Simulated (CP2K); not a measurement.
# PM6 run of CH4FOSi (SMILES [CH2][SiH](O)F)

What is the energy change on altering one bond length of CH4FOSi at PM6? 

Program for the calculation: CP2K 2026.2.

5 further runs of the same task are left out: 1 that didn't finish, 4 set aside as unsound or not needed.

## 1. The molecule

The species is CH4FOSi (8 atoms), meant as a doublet with charge 0. As SMILES, `[CH2][SiH](O)F`. Geometry: relaxed at PBE0-D4/def2-TZVP. This is one conformer, not always the lowest.

Bond lengths: C1–Si2 1.832 Å, Si2–O3 1.633 Å, Si2–F4 1.599 Å, C1–H5 1.086 Å, C1–H6 1.086 Å, Si2–H7 1.476 Å, O3–H8 0.958 Å. Angles: C1–Si2–O3 112.6°, C1–Si2–F4 106.6°, O3–Si2–F4 110.7°, C1–Si2–H7 114.2°, O3–Si2–H7 105.1°, F4–Si2–H7 107.6°, Si2–C1–H5 122.7°, Si2–C1–H6 122.3°, Si2–O3–H8 118.2°, H5–C1–H6 114.9°.

## 2. Energy and forces at PM6

molecule.xyz reads:

```xyz
8

C     -1.137900     0.500400     0.212700
Si     0.368300    -0.275300    -0.483200
O      1.355200    -0.875000     0.671700
F      1.114500     0.855100    -1.332300
H     -1.496300     1.474500    -0.105100
H     -1.767700    -0.003400     0.939800
H      0.102300    -1.410300    -1.389200
H      1.553900    -0.323300     1.429800
```

gas.inp reads:

```
&GLOBAL
    PROJECT gas
    RUN_TYPE ENERGY_FORCE
    PRINT_LEVEL MEDIUM
&END GLOBAL
&FORCE_EVAL
    METHOD QS
    &DFT
        CHARGE 0
        MULTIPLICITY 2
        UNRESTRICTED_KOHN_SHAM T
        &QS
            METHOD PM6
            EPS_DEFAULT 1.0E-10
            &SE
                &COULOMB
                    CUTOFF [angstrom] 50
                    RC_RANGE [angstrom] 0
                &END COULOMB
                &EXCHANGE
                    CUTOFF [angstrom] 50
                    RC_RANGE [angstrom] 0
                &END EXCHANGE
            &END SE
        &END QS
        &POISSON
            PERIODIC NONE
            POISSON_SOLVER ANALYTIC
        &END POISSON
        &SCF
            SCF_GUESS ATOMIC
            EPS_SCF 1.0E-06
            MAX_SCF 80
            ADDED_MOS 8
            &DIAGONALIZATION
                ALGORITHM STANDARD
            &END DIAGONALIZATION
            &MIXING
                METHOD DIRECT_P_MIXING
                ALPHA 0.4
            &END MIXING
        &END SCF
        &PRINT
            &MOMENTS
                PERIODIC F
                REFERENCE COM
                MAX_MOMENT 1
            &END MOMENTS
            &MO ON
                ENERGIES T
                OCCUPATION_NUMBERS T
                NDIGITS 6
                &EACH
                    QS_SCF 0
                &END EACH
                ADD_LAST NUMERIC
            &END MO
            &HIRSHFELD OFF
            &END HIRSHFELD
        &END PRINT
    &END DFT
    &SUBSYS
        &CELL
            ABC [angstrom] 13.3 12.9 12.8
            PERIODIC NONE
        &END CELL
        &TOPOLOGY
            COORD_FILE_NAME molecule.xyz
            COORD_FILE_FORMAT XYZ
            &CENTER_COORDINATES
            &END CENTER_COORDINATES
        &END TOPOLOGY
    &END SUBSYS
    &PRINT
        &FORCES ON
        &END FORCES
    &END PRINT
&END FORCE_EVAL
```

Command:

```sh
$ OMP_NUM_THREADS=1 cp2k.psmp -i gas.inp > gas.out 2>&1
```

The log of the run:

```text
CP2K| version string:                                       CP2K version 2026.2
[...]
 GLOBAL| Method name                                                        CP2K
[...]
 GLOBAL| Run type                                                   ENERGY_FORCE
[...]
                             - Atoms:                                          8
[...]
                             - Spherical basis functions:                     25
[...]
 Number of electrons:                                                         13
[...]
     1 P_Mix/Diag. 0.40E+00    0.0     0.36533176       -32.0793336326 -3.21E+01
[...]
    16 DIIS/Diag.  0.14E-06    0.0     0.00000056       -37.2902468053 -1.73E-11
  *** SCF run converged in    16 steps ***
  Core-core repulsion energy [eV]:                           1357.42450885401558
  Core Hamiltonian energy [eV]:                             -1698.96887735265568
  Two-electron integral energy [eV]:                        -1346.34970285340751
  Electronic energy [eV]:                                   -2372.14372877935921
  Total energy [eV]:                                        -1014.71921992534385
  Atomic reference energy [eV]:                              1008.45250343668397
  Heat of formation [kcal/mol]:                              -144.51392678550187
[...]
 SE_DIPOLE| Moment [Debye]          1.15043113      -0.53808551      -2.06442045
 SE_DIPOLE| Derivative [a.u.]       0.00000000       0.00000000       0.00000000
 ENERGY| Total FORCE_EVAL ( QS ) energy [hartree]            -37.290246805322660
 FORCES| Atomic forces [hartree/bohr]
 FORCES|   Atom     x               y               z               |f|
 FORCES|      1  5.97904261E-03 -2.67630750E-03 -6.64174576E-04   6.58427674E-03
 FORCES|      2 -1.42052385E-02 -3.34266353E-03 -2.51905325E-02   2.91122848E-02
 FORCES|      3 -3.97580173E-03  1.62064785E-02  6.00885363E-03   1.77359315E-02
 FORCES|      4 -2.60280320E-03 -7.37200486E-03  6.34238187E-03   1.00671172E-02
 FORCES|      5  9.02211989E-05 -3.57607886E-03  1.28922879E-03   3.80244537E-03
 FORCES|      6  1.55883279E-03  1.97287016E-03 -3.17425516E-03   4.04945332E-03
 FORCES|      7  2.74981865E-03  9.98873073E-03  8.84357277E-03   1.36214912E-02
 FORCES|      8  1.04059282E-02 -1.12010247E-02  6.54492515E-03   1.66307649E-02
 FORCES| Sum    -2.49800181E-16 -6.80011603E-16  5.13478149E-16
 FORCES| Total atomic force                                       8.87961553E-16
[...]
```

Wall time 0.3 s (1 thread of Arm Neoverse V1, shared host).

## 3. The distorted shape, same level

molecule.xyz reads:

```xyz
8

C     -1.177639     0.390063     0.061084
Si     0.328561    -0.385637    -0.634816
O      1.315461    -0.985337     0.520084
F      1.074761     0.744763    -1.483916
H     -1.536039     1.364163    -0.256716
H     -1.807439    -0.113737     0.788184
H      0.062561    -1.520637    -1.540816
H      1.553900    -0.323300     1.429800
```

molecule.inp reads:

```
&GLOBAL
  PROJECT_NAME molecule
  RUN_TYPE ENERGY_FORCE
  PRINT_LEVEL MEDIUM
&END
&FORCE_EVAL
  METHOD QUICKSTEP
  &DFT
    MULTIPLICITY 2
    LSD T
    # Quickstep
    &QS
      METHOD PM6
      EPS_DEFAULT 1.0E-10
      &SE
        &COULOMB
          CUTOFF [angstrom] 50
          RC_RANGE [angstrom] 0
        &END
        &EXCHANGE
          CUTOFF [angstrom] 50
          RC_RANGE [angstrom] 0
        &END
      &END
    &END
    # isolated system
    &POISSON
      PERIODIC NONE
      POISSON_SOLVER ANALYTIC
    &END
    &SCF
      SCF_GUESS ATOMIC
      EPS_SCF 1.0E-06
      MAX_SCF 80
      ADDED_MOS 8
      &DIAGONALIZATION
        ALGORITHM STANDARD
      &END
      &MIXING
        METHOD DIRECT_P_MIXING
        ALPHA 0.4
      &END
    &END
    &PRINT
      &MOMENTS
        PERIODIC F
        REFERENCE COM
        MAX_MOMENT 1
      &END
      &MO ON
        ENERGIES T
        OCCUPATION_NUMBERS T
        NDIGITS 6
        &EACH
          QS_SCF 0
        &END
        ADD_LAST NUMERIC
      &END
      &HIRSHFELD OFF
      &END
    &END
  &END
  &SUBSYS
    # vacuum box
    &CELL
      ABC 13.4 12.9 13
      PERIODIC NONE
    &END
    &TOPOLOGY
      COORD_FILE_NAME molecule.xyz
      COORD_FILE_FORMAT XYZ
      &CENTER_COORDINATES
      &END
    &END
  &END
  &PRINT
    &FORCES ON
    &END
  &END
&END
```

Command:

```sh
$ OMP_NUM_THREADS=1 cp2k.psmp -i molecule.inp -o molecule.out
```

The log of the run:

```text
CP2K| version string:                                       CP2K version 2026.2
[...]
 GLOBAL| Method name                                                        CP2K
[...]
 GLOBAL| Run type                                                   ENERGY_FORCE
[...]
                             - Atoms:                                          8
[...]
                             - Spherical basis functions:                     25
[...]
 Number of electrons:                                                         13
[...]
     1 P_Mix/Diag. 0.40E+00    0.0     0.36569714       -32.2005015665 -3.22E+01
[...]
    16 DIIS/Diag.  0.18E-06    0.0     0.00000052       -37.2770890926 -3.84E-11
  *** SCF run converged in    16 steps ***
  Core-core repulsion energy [eV]:                           1347.09487647755009
  Core Hamiltonian energy [eV]:                             -1697.95249387925651
  Two-electron integral energy [eV]:                        -1327.00712590668809
  Electronic energy [eV]:                                   -2361.45605683260055
  Total energy [eV]:                                        -1014.36118035505035
  Atomic reference energy [eV]:                              1008.45250343668397
  Heat of formation [kcal/mol]:                              -136.25733749486787
[...]
 SE_DIPOLE| Moment [Debye]          0.93574569      -0.74663963      -2.56270492
 SE_DIPOLE| Derivative [a.u.]       0.00000000       0.00000000       0.00000000
 ENERGY| Total FORCE_EVAL ( QS ) energy [hartree]            -37.277089092647913
 FORCES| Atomic forces [hartree/bohr]
 FORCES|   Atom     x               y               z               |f|
 FORCES|      1  5.32824712E-03 -2.17659187E-03 -4.49052051E-04   5.77316355E-03
 FORCES|      2 -8.29643507E-03 -2.26663853E-03 -1.48393058E-02   1.71514863E-02
 FORCES|      3  1.15358203E-02  4.75891405E-02  5.58827381E-02   7.43012911E-02
 FORCES|      4 -2.54781805E-03 -7.01615403E-03  6.15157313E-03   9.67262354E-03
 FORCES|      5  8.75867427E-05 -3.65088101E-03  1.26932040E-03   3.86623562E-03
 FORCES|      6  1.63807218E-03  1.94909553E-03 -3.31692396E-03   4.18141584E-03
 FORCES|      7  2.93446343E-03  9.74264236E-03  9.06255810E-03   1.36257152E-02
 FORCES|      8 -1.06799366E-02 -4.41706130E-02 -5.37609079E-02   7.03941710E-02
 FORCES| Sum     8.32667268E-16 -9.57567359E-16  2.63677968E-16
 FORCES| Total atomic force                                       1.29606948E-15
[...]
```

Run time: 0.3 s. Hardware: 1 thread of Arm Neoverse V1, shared host.

## 4. What came out

Level: PM6.

```
                                                         quantity            value
                                        first shape: total energy     -37.29025 Eh
                                       first shape: dipole moment           2.42 D
                  first shape: HOMO energy (highest over α and β)        -10.25 eV
                   first shape: LUMO energy (lowest over α and β)         -0.90 eV
           first shape: heat of formation at this unrelaxed shape  -144.5 kcal/mol
                            first shape: largest force on an atom       1.497 eV/Å
                                    distorted shape: total energy     -37.27709 Eh
                                   distorted shape: dipole moment           2.83 D
              distorted shape: HOMO energy (highest over α and β)        -10.18 eV
               distorted shape: LUMO energy (lowest over α and β)         -0.82 eV
       distorted shape: heat of formation at this unrelaxed shape  -136.3 kcal/mol
                        distorted shape: largest force on an atom       3.821 eV/Å
energy change with the O3–H8 bond stretched from 0.958 to 1.150 Å         0.358 eV
```

In words: With the O3–H8 bond stretched from 0.958 to 1.150 Å the energy rises by 0.36 eV (8.3 kcal/mol). The first shape isn't relaxed at this level, so the change isn't measured from a minimum. The largest force (first shape) is 1.50 eV/Å: the shape isn't a stationary point for this species at this level.
